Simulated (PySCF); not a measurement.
# Cl2F4GeMg, an adduct: NMR shifts and interaction energy, part 2 of 4

PySCF 2.14.0. Atoms count from 0, parts from 1. The steps go on from the part before.

## 5. Counterpoise and decomposition: wB97M-D3(BJ)/def2-SVP, 800 fs

Job settings and geometry (Å):

```
{"job": {"kind": "inter", "xc": "wB97M-D3(BJ)", "basis": "def2-SVP"}, "charge": 0, "multiplicity": 1, "parts": [{"atoms": "0-4", "charge": 0, "multiplicity": 1}, {"atoms": "5-7", "charge": 0, "multiplicity": 1}]}
F      0.108016     1.490782    -2.424672
Ge     0.366071     0.378067    -0.914017
F     -0.474899     1.807324     0.291792
F      1.574402    -0.550679    -1.727384
F      1.375948     0.470690     0.741440
Cl    -0.930393    -1.096374    -0.284862
Mg    -0.532394     0.394720     1.721829
Cl    -0.318115     0.559599     3.774470
```

Level: wB97M-D3(BJ)/def2-SVP interaction energy, counterpoise and uncorrected, gas phase.

Output:

```text
part 1, own basis, geometry of the cluster
coarse grid: 28616 points
cycle   1  E = -2475.5083610496  dE = -6.229e-01  |g| = 1.248e+00  |ddm| = 2.450e+00
cycle   2  E = -2475.2282911498  dE =  2.801e-01  |g| = 1.902e+00  |ddm| = 2.496e+00
cycle   3  E = -2475.8284172989  dE = -6.001e-01  |g| = 1.908e-01  |ddm| = 1.377e+00
cycle   4  E = -2475.8334384160  dE = -5.021e-03  |g| = 9.860e-02  |ddm| = 1.762e-01
cycle   5  E = -2475.8350452719  dE = -1.607e-03  |g| = 1.966e-02  |ddm| = 5.922e-02
cycle   6  E = -2475.8351206127  dE = -7.534e-05  |g| = 1.136e-02  |ddm| = 1.823e-02
cycle   7  E = -2475.8351559977  dE = -3.539e-05  |g| = 2.337e-03  |ddm| = 1.122e-02
cycle   8  E = -2475.8351624580  dE = -6.460e-06  |g| = 9.652e-04  |ddm| = 6.552e-03
final grid: 59456 points
cycle   9  E = -2475.8351211742  dE = -1.399e-06  |g| = 8.743e-04  |ddm| = 2.767e-03
cycle  10  E = -2475.8351216552  dE = -4.810e-07  |g| = 8.869e-04  |ddm| = 1.842e-03
cycle  11  E = -2475.8351218728  dE = -2.176e-07  |g| = 2.906e-04  |ddm| = 7.709e-04
cycle  12  E = -2475.8351220787  dE = -2.059e-07  |g| = 2.100e-04  |ddm| = 1.297e-03
cycle  13  E = -2475.8351221771  dE = -9.836e-08  |g| = 6.477e-05  |ddm| = 1.345e-03
cycle  14  E = -2475.8351221835  dE = -6.464e-09  |g| = 5.051e-05  |ddm| = 2.675e-04
cycle  15  E = -2475.8351221863  dE = -2.738e-09  |g| = 1.854e-05  |ddm| = 1.899e-04
cycle  16  E = -2475.8351221869  dE = -6.094e-10  |g| = 7.907e-06  |ddm| = 9.117e-05
converged SCF energy = -2475.8351221869

part 2, own basis, geometry of the cluster
coarse grid: 18864 points
cycle   1  E = -1120.3325757441  dE = -3.523e-02  |g| = 3.820e-01  |ddm| = 1.843e+00
cycle   2  E = -1120.3701304582  dE = -3.755e-02  |g| = 2.791e-01  |ddm| = 9.476e-01
cycle   3  E = -1120.3912538424  dE = -2.112e-02  |g| = 1.872e-02  |ddm| = 3.766e-01
cycle   4  E = -1120.3916265268  dE = -3.727e-04  |g| = 7.196e-03  |ddm| = 5.366e-02
cycle   5  E = -1120.3916692253  dE = -4.270e-05  |g| = 2.676e-03  |ddm| = 1.735e-02
cycle   6  E = -1120.3916756546  dE = -6.429e-06  |g| = 6.662e-04  |ddm| = 7.912e-03
final grid: 35024 points
cycle   7  E = -1120.3914962641  dE = -4.743e-07  |g| = 3.308e-04  |ddm| = 1.825e-03
cycle   8  E = -1120.3914963632  dE = -9.914e-08  |g| = 1.691e-04  |ddm| = 8.970e-04
cycle   9  E = -1120.3914963840  dE = -2.072e-08  |g| = 7.307e-05  |ddm| = 3.274e-04
cycle  10  E = -1120.3914963934  dE = -9.483e-09  |g| = 1.191e-05  |ddm| = 3.820e-04
cycle  11  E = -1120.3914963936  dE = -1.348e-10  |g| = 4.126e-06  |ddm| = 3.176e-05
converged SCF energy = -1120.3914963936

part 1, own basis, relaxed alone: E = -2476.0094109946 (as before)

part 2, own basis, relaxed alone: E = -1120.4106366484 (as before)

cluster
final grid: 94480 points
cycle   1  E = -3596.3913777282  dE = -2.249e-01  |g| = 2.370e-01  |ddm| = 1.750e+00
cycle   2  E = -3596.4147287531  dE = -2.335e-02  |g| = 1.450e-01  |ddm| = 5.557e-01
cycle   3  E = -3596.4201724753  dE = -5.444e-03  |g| = 5.772e-02  |ddm| = 1.825e-01
cycle   4  E = -3596.4212915911  dE = -1.119e-03  |g| = 2.517e-02  |ddm| = 9.546e-02
cycle   5  E = -3596.4215425937  dE = -2.510e-04  |g| = 6.539e-03  |ddm| = 5.212e-02
cycle   6  E = -3596.4215559518  dE = -1.336e-05  |g| = 2.651e-03  |ddm| = 9.730e-03
cycle   7  E = -3596.4215587805  dE = -2.829e-06  |g| = 1.005e-03  |ddm| = 5.129e-03
cycle   8  E = -3596.4215591223  dE = -3.418e-07  |g| = 2.963e-04  |ddm| = 1.550e-03
cycle   9  E = -3596.4215591592  dE = -3.695e-08  |g| = 8.814e-05  |ddm| = 5.086e-04
cycle  10  E = -3596.4215591645  dE = -5.282e-09  |g| = 3.302e-05  |ddm| = 2.015e-04
cycle  11  E = -3596.4215591653  dE = -8.258e-10  |g| = 1.880e-05  |ddm| = 9.008e-05
converged SCF energy = -3596.4215591653

part 1 in the basis of the cluster
final grid: 94480 points
cycle   1  E = -2475.8509845743  dE = -1.585e-02  |g| = 4.128e-02  |ddm| = 6.012e-01
cycle   2  E = -2475.8515706471  dE = -5.861e-04  |g| = 3.157e-02  |ddm| = 1.033e-01
cycle   3  E = -2475.8517315715  dE = -1.609e-04  |g| = 1.368e-02  |ddm| = 3.031e-02
cycle   4  E = -2475.8517720293  dE = -4.046e-05  |g| = 4.016e-03  |ddm| = 1.570e-02
cycle   5  E = -2475.8517748661  dE = -2.837e-06  |g| = 1.112e-03  |ddm| = 2.938e-03
cycle   6  E = -2475.8517753609  dE = -4.948e-07  |g| = 6.271e-04  |ddm| = 1.608e-03
cycle   7  E = -2475.8517755750  dE = -2.140e-07  |g| = 1.928e-04  |ddm| = 1.179e-03
cycle   8  E = -2475.8517756147  dE = -3.970e-08  |g| = 1.182e-04  |ddm| = 5.671e-04
cycle   9  E = -2475.8517756249  dE = -1.022e-08  |g| = 3.611e-05  |ddm| = 2.878e-04
cycle  10  E = -2475.8517756269  dE = -2.020e-09  |g| = 1.325e-05  |ddm| = 1.417e-04
cycle  11  E = -2475.8517756273  dE = -3.597e-10  |g| = 5.794e-06  |ddm| = 6.414e-05
converged SCF energy = -2475.8517756273

part 2 in the basis of the cluster
final grid: 94480 points
cycle   1  E = -1120.3973718568  dE = -5.867e-03  |g| = 1.813e-02  |ddm| = 5.436e-01
cycle   2  E = -1120.3976083030  dE = -2.364e-04  |g| = 5.906e-03  |ddm| = 1.088e-01
cycle   3  E = -1120.3976269632  dE = -1.866e-05  |g| = 3.222e-03  |ddm| = 2.920e-02
cycle   4  E = -1120.3976308653  dE = -3.902e-06  |g| = 3.241e-04  |ddm| = 8.394e-03
cycle   5  E = -1120.3976309668  dE = -1.016e-07  |g| = 7.407e-05  |ddm| = 1.180e-03
cycle   6  E = -1120.3976309722  dE = -5.386e-09  |g| = 2.474e-05  |ddm| = 1.849e-04
cycle   7  E = -1120.3976309733  dE = -1.053e-09  |g| = 6.331e-06  |ddm| = 1.101e-04
cycle   8  E = -1120.3976309734  dE = -7.981e-11  |g| = 2.612e-06  |ddm| = 3.264e-05
converged SCF energy = -1120.3976309734

Interaction energy (kcal/mol)
  counterpoise     -110.905
  uncorrected      -125.190
  dispersion part    -2.877
  deformation       121.587
  binding            10.682

Decomposition of the uncorrected value (kcal/mol)
  electrostatic    -183.977
  Pauli             221.748
  orbital          -160.084
  dispersion         -2.877

Charge of each part in the cluster: -0.248 0.248
```

Wall time 78 s (1 thread of Arm Neoverse N1, shared host); peak memory 0.58 GiB.

In short: -110.9 kcal/mol with counterpoise, basis-set superposition error 14.29.

At this geometry Ge1 and Cl5 of different parts are bonded (2.06 Å), so this energy is mostly that of cutting a chemical bond between strained fragments, not an intermolecular interaction.

## 6. NMR shieldings: 1100 fs

Job settings and geometry (Å):

```
{"job": {"kind": "nmr", "xc": "PBE0", "basis": "pcSseg-1", "pop": false}, "charge": 0, "multiplicity": 1, "parts": [{"atoms": "0-4", "charge": 0, "multiplicity": 1}, {"atoms": "5-7", "charge": 0, "multiplicity": 1}]}
F      0.398340     2.032012    -1.832903
Ge     0.351098     0.425733    -0.990868
F     -0.831063     1.467965     0.126893
F      1.787024    -0.027414    -1.897581
F      1.043465    -0.092689     0.855438
Cl    -1.166569    -0.946018    -1.042792
Mg    -0.647167     0.270659     1.635031
Cl    -0.783470     0.055832     3.765575
```

Level: GIAO PBE0/pcSseg-1 NMR shielding, non-relativistic, gas phase.

Output:

```text
coarse grid: 47480 points
cycle   1  E = -3595.4915135162  dE =  6.043e-02  |g| = 1.507e+00  |ddm| = 3.111e+00
cycle   2  E = -3594.9596400796  dE =  5.319e-01  |g| = 2.427e+00  |ddm| = 2.538e+00
cycle   3  E = -3595.7893559481  dE = -8.297e-01  |g| = 2.335e-01  |ddm| = 1.670e+00
cycle   4  E = -3595.7963426860  dE = -6.987e-03  |g| = 1.112e-01  |ddm| = 2.062e-01
cycle   5  E = -3595.7979252741  dE = -1.583e-03  |g| = 3.260e-02  |ddm| = 6.737e-02
cycle   6  E = -3595.7980849103  dE = -1.596e-04  |g| = 5.802e-03  |ddm| = 2.181e-02
cycle   7  E = -3595.7980894297  dE = -4.519e-06  |g| = 2.627e-03  |ddm| = 5.278e-03
final grid: 94480 points
cycle   8  E = -3595.7980442493  dE =  1.510e-06  |g| = 4.377e-03  |ddm| = 4.251e-03
cycle   9  E = -3595.7980385076  dE =  5.742e-06  |g| = 7.573e-03  |ddm| = 6.593e-03
cycle  10  E = -3595.7980471949  dE = -8.687e-06  |g| = 4.182e-04  |ddm| = 4.147e-03
cycle  11  E = -3595.7980472270  dE = -3.208e-08  |g| = 7.237e-05  |ddm| = 3.194e-04
cycle  12  E = -3595.7980472278  dE = -7.913e-10  |g| = 1.525e-05  |ddm| = 5.320e-05
converged SCF energy = -3595.7980472278

GIAO shielding tensors (ppm)
atom      isotropic    diamagn.    paramagn.     s11        s22        s33       span
  0 F      193.723     474.163    -280.441     34.428    170.189    376.552    342.124
  1 Ge    1463.308    2750.711   -1287.403   1322.343   1407.269   1660.313    337.970
  2 F      224.653     475.358    -250.705    110.392    193.195    370.372    259.981
  3 F      219.301     473.199    -253.898    110.650    169.235    378.018    267.368
  4 F      261.856     472.797    -210.941    155.897    217.023    412.647    256.750
  5 Cl     824.949    1147.907    -322.959    683.486    775.064   1016.296    332.811
  6 Mg     535.179     707.978    -172.799    474.310    479.576    651.651    177.341
  7 Cl    1099.755    1148.897     -49.142   1060.670   1097.752   1140.844     80.174
```

It took 39 s on 1 thread of Arm Neoverse N1, shared host; peak memory 0.93 GiB.

In short: δ F0 -22.8, F3 -48.4, F2 -53.7, F4 -90.9 ppm.

## 7. Interaction energy: wB97M-D3(BJ)/def2-SVP, 1100 fs

Job settings and geometry (Å):

```
{"job": {"kind": "inter", "xc": "wB97M-D3(BJ)", "basis": "def2-SVP"}, "charge": 0, "multiplicity": 1, "parts": [{"atoms": "0-4", "charge": 0, "multiplicity": 1}, {"atoms": "5-7", "charge": 0, "multiplicity": 1}]}
F      0.398340     2.032012    -1.832903
Ge     0.351098     0.425733    -0.990868
F     -0.831063     1.467965     0.126893
F      1.787024    -0.027414    -1.897581
F      1.043465    -0.092689     0.855438
Cl    -1.166569    -0.946018    -1.042792
Mg    -0.647167     0.270659     1.635031
Cl    -0.783470     0.055832     3.765575
```

Method: wB97M-D3(BJ)/def2-SVP interaction energy, counterpoise and uncorrected, gas phase.

Output:

```text
part 1, own basis, geometry of the cluster
coarse grid: 28616 points
cycle   1  E = -2475.5172866538  dE = -5.878e-01  |g| = 1.243e+00  |ddm| = 2.466e+00
cycle   2  E = -2475.2802030047  dE =  2.371e-01  |g| = 1.844e+00  |ddm| = 2.448e+00
cycle   3  E = -2475.8359138665  dE = -5.557e-01  |g| = 1.376e-01  |ddm| = 1.315e+00
cycle   4  E = -2475.8381876750  dE = -2.274e-03  |g| = 8.563e-02  |ddm| = 1.330e-01
cycle   5  E = -2475.8394118135  dE = -1.224e-03  |g| = 1.386e-02  |ddm| = 5.058e-02
cycle   6  E = -2475.8394610465  dE = -4.923e-05  |g| = 9.373e-03  |ddm| = 1.694e-02
cycle   7  E = -2475.8394837484  dE = -2.270e-05  |g| = 2.475e-03  |ddm| = 8.919e-03
cycle   8  E = -2475.8394893339  dE = -5.586e-06  |g| = 8.492e-04  |ddm| = 6.170e-03
final grid: 59456 points
cycle   9  E = -2475.8394202928  dE = -1.016e-06  |g| = 7.193e-04  |ddm| = 2.345e-03
cycle  10  E = -2475.8394206051  dE = -3.123e-07  |g| = 7.054e-04  |ddm| = 1.445e-03
cycle  11  E = -2475.8394207386  dE = -1.335e-07  |g| = 2.345e-04  |ddm| = 6.298e-04
cycle  12  E = -2475.8394208521  dE = -1.135e-07  |g| = 1.523e-04  |ddm| = 9.684e-04
cycle  13  E = -2475.8394208892  dE = -3.709e-08  |g| = 3.156e-05  |ddm| = 7.814e-04
cycle  14  E = -2475.8394208912  dE = -1.954e-09  |g| = 2.447e-05  |ddm| = 1.526e-04
cycle  15  E = -2475.8394208916  dE = -3.943e-10  |g| = 1.117e-05  |ddm| = 5.842e-05
converged SCF energy = -2475.8394208916

part 2, own basis, geometry of the cluster
coarse grid: 18864 points
cycle   1  E = -1120.2717666974  dE = -1.076e-01  |g| = 4.227e-01  |ddm| = 1.827e+00
cycle   2  E = -1120.3120220071  dE = -4.026e-02  |g| = 3.590e-01  |ddm| = 1.135e+00
cycle   3  E = -1120.3483550204  dE = -3.633e-02  |g| = 2.364e-02  |ddm| = 4.784e-01
cycle   4  E = -1120.3488359534  dE = -4.809e-04  |g| = 1.227e-02  |ddm| = 6.199e-02
cycle   5  E = -1120.3489241395  dE = -8.819e-05  |g| = 3.184e-03  |ddm| = 2.437e-02
cycle   6  E = -1120.3489365326  dE = -1.239e-05  |g| = 9.452e-04  |ddm| = 1.165e-02
cycle   7  E = -1120.3489377464  dE = -1.214e-06  |g| = 2.940e-04  |ddm| = 3.602e-03
final grid: 35024 points
cycle   8  E = -1120.3488847736  dE = -1.574e-07  |g| = 1.662e-04  |ddm| = 1.087e-03
cycle   9  E = -1120.3488848135  dE = -3.984e-08  |g| = 8.611e-05  |ddm| = 5.244e-04
cycle  10  E = -1120.3488848257  dE = -1.228e-08  |g| = 5.233e-05  |ddm| = 2.903e-04
cycle  11  E = -1120.3488848323  dE = -6.521e-09  |g| = 1.553e-05  |ddm| = 3.209e-04
cycle  12  E = -1120.3488848327  dE = -4.381e-10  |g| = 6.059e-06  |ddm| = 7.244e-05
converged SCF energy = -1120.3488848327

part 1, own basis, relaxed alone: E = -2476.0094109946 (as before)

part 2, own basis, relaxed alone: E = -1120.4106366484 (as before)

cluster
final grid: 94480 points
cycle   1  E = -3596.4061396154  dE = -2.850e-01  |g| = 2.549e-01  |ddm| = 1.952e+00
cycle   2  E = -3596.4349035881  dE = -2.876e-02  |g| = 1.455e-01  |ddm| = 5.904e-01
cycle   3  E = -3596.4409626308  dE = -6.059e-03  |g| = 5.729e-02  |ddm| = 2.015e-01
cycle   4  E = -3596.4421966266  dE = -1.234e-03  |g| = 2.566e-02  |ddm| = 9.977e-02
cycle   5  E = -3596.4424248996  dE = -2.283e-04  |g| = 5.522e-03  |ddm| = 4.556e-02
cycle   6  E = -3596.4424372293  dE = -1.233e-05  |g| = 2.348e-03  |ddm| = 9.830e-03
cycle   7  E = -3596.4424393875  dE = -2.158e-06  |g| = 6.676e-04  |ddm| = 4.158e-03
cycle   8  E = -3596.4424395680  dE = -1.806e-07  |g| = 2.542e-04  |ddm| = 1.265e-03
cycle   9  E = -3596.4424395882  dE = -2.020e-08  |g| = 1.007e-04  |ddm| = 3.400e-04
cycle  10  E = -3596.4424395924  dE = -4.128e-09  |g| = 2.947e-05  |ddm| = 1.646e-04
cycle  11  E = -3596.4424395930  dE = -5.866e-10  |g| = 1.404e-05  |ddm| = 7.731e-05
converged SCF energy = -3596.4424395930

part 1 in the basis of the cluster
final grid: 94480 points
cycle   1  E = -2475.8559137813  dE = -1.648e-02  |g| = 4.293e-02  |ddm| = 5.616e-01
cycle   2  E = -2475.8565234879  dE = -6.097e-04  |g| = 3.197e-02  |ddm| = 9.746e-02
cycle   3  E = -2475.8566889550  dE = -1.655e-04  |g| = 1.364e-02  |ddm| = 2.979e-02
cycle   4  E = -2475.8567289706  dE = -4.002e-05  |g| = 2.633e-03  |ddm| = 1.460e-02
cycle   5  E = -2475.8567303115  dE = -1.341e-06  |g| = 7.703e-04  |ddm| = 2.093e-03
cycle   6  E = -2475.8567306982  dE = -3.867e-07  |g| = 5.369e-04  |ddm| = 1.586e-03
cycle   7  E = -2475.8567308439  dE = -1.457e-07  |g| = 1.767e-04  |ddm| = 8.878e-04
cycle   8  E = -2475.8567308873  dE = -4.345e-08  |g| = 1.244e-04  |ddm| = 6.344e-04
cycle   9  E = -2475.8567308974  dE = -1.012e-08  |g| = 4.413e-05  |ddm| = 2.687e-04
cycle  10  E = -2475.8567309001  dE = -2.675e-09  |g| = 1.558e-05  |ddm| = 1.693e-04
cycle  11  E = -2475.8567309006  dE = -4.611e-10  |g| = 6.408e-06  |ddm| = 7.300e-05
converged SCF energy = -2475.8567309006

part 2 in the basis of the cluster
final grid: 94480 points
cycle   1  E = -1120.3570356133  dE = -8.160e-03  |g| = 2.328e-02  |ddm| = 6.508e-01
cycle   2  E = -1120.3574349379  dE = -3.993e-04  |g| = 9.620e-03  |ddm| = 1.357e-01
cycle   3  E = -1120.3574778891  dE = -4.295e-05  |g| = 4.822e-03  |ddm| = 3.902e-02
cycle   4  E = -1120.3574895826  dE = -1.169e-05  |g| = 6.138e-04  |ddm| = 1.612e-02
cycle   5  E = -1120.3574900554  dE = -4.729e-07  |g| = 1.719e-04  |ddm| = 2.451e-03
cycle   6  E = -1120.3574900968  dE = -4.132e-08  |g| = 6.375e-05  |ddm| = 5.503e-04
cycle   7  E = -1120.3574901056  dE = -8.859e-09  |g| = 1.904e-05  |ddm| = 3.441e-04
cycle   8  E = -1120.3574901062  dE = -6.248e-10  |g| = 9.159e-06  |ddm| = 8.300e-05
converged SCF energy = -1120.3574901062

Interaction energy (kcal/mol)
  counterpoise     -145.869
  uncorrected      -162.127
  dispersion part    -2.660
  deformation       145.526
  binding            -0.343

Decomposition of the uncorrected value (kcal/mol)
  electrostatic    -234.424
  Pauli             276.603
  orbital          -201.647
  dispersion         -2.660

Charge of each part in the cluster: -0.232 0.232
```

It took 75 s on 1 thread of Arm Neoverse N1, shared host; peak memory 0.57 GiB.

In short: -145.9 kcal/mol with counterpoise, basis-set superposition error 16.26.

At this geometry Ge1 and Cl5 of different parts are bonded (2.05 Å), so this energy is mostly that of cutting a chemical bond between strained fragments, not an intermolecular interaction.

## 8. NMR shieldings: 1400 fs

Job settings and geometry (Å):

```
{"job": {"kind": "nmr", "xc": "PBE0", "basis": "pcSseg-1", "pop": false}, "charge": 0, "multiplicity": 1, "parts": [{"atoms": "0-4", "charge": 0, "multiplicity": 1}, {"atoms": "5-7", "charge": 0, "multiplicity": 1}]}
F      0.662994     2.600379    -0.717566
Ge     0.248445     0.866928    -0.490628
F     -0.783250     1.352181     1.264014
F      1.180354     0.221244    -1.874134
F      1.236092     0.034176     0.731907
Cl    -1.299340    -0.521276    -0.687413
Mg    -0.772073    -0.295276     1.937883
Cl    -0.798558    -1.109883     3.901813
```

Level: GIAO PBE0/pcSseg-1 NMR shielding, non-relativistic, gas phase.

Output:

```text
coarse grid: 47480 points
cycle   1  E = -3595.4993445553  dE =  6.901e-02  |g| = 1.500e+00  |ddm| = 3.112e+00
cycle   2  E = -3594.9980452303  dE =  5.013e-01  |g| = 2.385e+00  |ddm| = 2.513e+00
cycle   3  E = -3595.7923711983  dE = -7.943e-01  |g| = 2.221e-01  |ddm| = 1.642e+00
cycle   4  E = -3595.7988485420  dE = -6.477e-03  |g| = 1.014e-01  |ddm| = 1.972e-01
cycle   5  E = -3595.8001899811  dE = -1.341e-03  |g| = 2.597e-02  |ddm| = 6.009e-02
cycle   6  E = -3595.8002926576  dE = -1.027e-04  |g| = 4.760e-03  |ddm| = 1.746e-02
cycle   7  E = -3595.8002958986  dE = -3.241e-06  |g| = 1.465e-03  |ddm| = 4.222e-03
final grid: 94480 points
cycle   8  E = -3595.8001936883  dE =  1.341e-07  |g| = 2.214e-03  |ddm| = 2.931e-03
cycle   9  E = -3595.8001924584  dE =  1.230e-06  |g| = 3.614e-03  |ddm| = 3.717e-03
cycle  10  E = -3595.8001945218  dE = -2.063e-06  |g| = 3.267e-04  |ddm| = 2.164e-03
cycle  11  E = -3595.8001945429  dE = -2.106e-08  |g| = 4.733e-05  |ddm| = 2.655e-04
cycle  12  E = -3595.8001945432  dE = -3.065e-10  |g| = 1.191e-05  |ddm| = 3.330e-05
converged SCF energy = -3595.8001945432

GIAO shielding tensors (ppm)
atom      isotropic    diamagn.    paramagn.     s11        s22        s33       span
  0 F      235.059     472.797    -237.738    108.060    182.033    415.085    307.024
  1 Ge    1480.130    2751.973   -1271.843   1321.764   1485.287   1633.340    311.576
  2 F      248.262     475.850    -227.588    121.367    231.119    392.301    270.934
  3 F      212.620     475.277    -262.657     88.608    174.012    375.239    286.632
  4 F      268.793     476.421    -207.628    186.155    229.033    391.192    205.037
  5 Cl     788.024    1148.134    -360.110    585.243    761.791   1017.037    431.794
  6 Mg     533.351     708.603    -175.252    459.151    474.065    666.836    207.684
  7 Cl    1101.209    1148.986     -47.777   1070.944   1090.254   1142.429     71.486
```

Wall time 37 s (1 thread of Arm Neoverse N1, shared host); peak memory 0.94 GiB.

In short: δ F3 -41.7, F0 -64.1, F2 -77.3, F4 -97.8 ppm.

(Continued in part 3 of 4.)
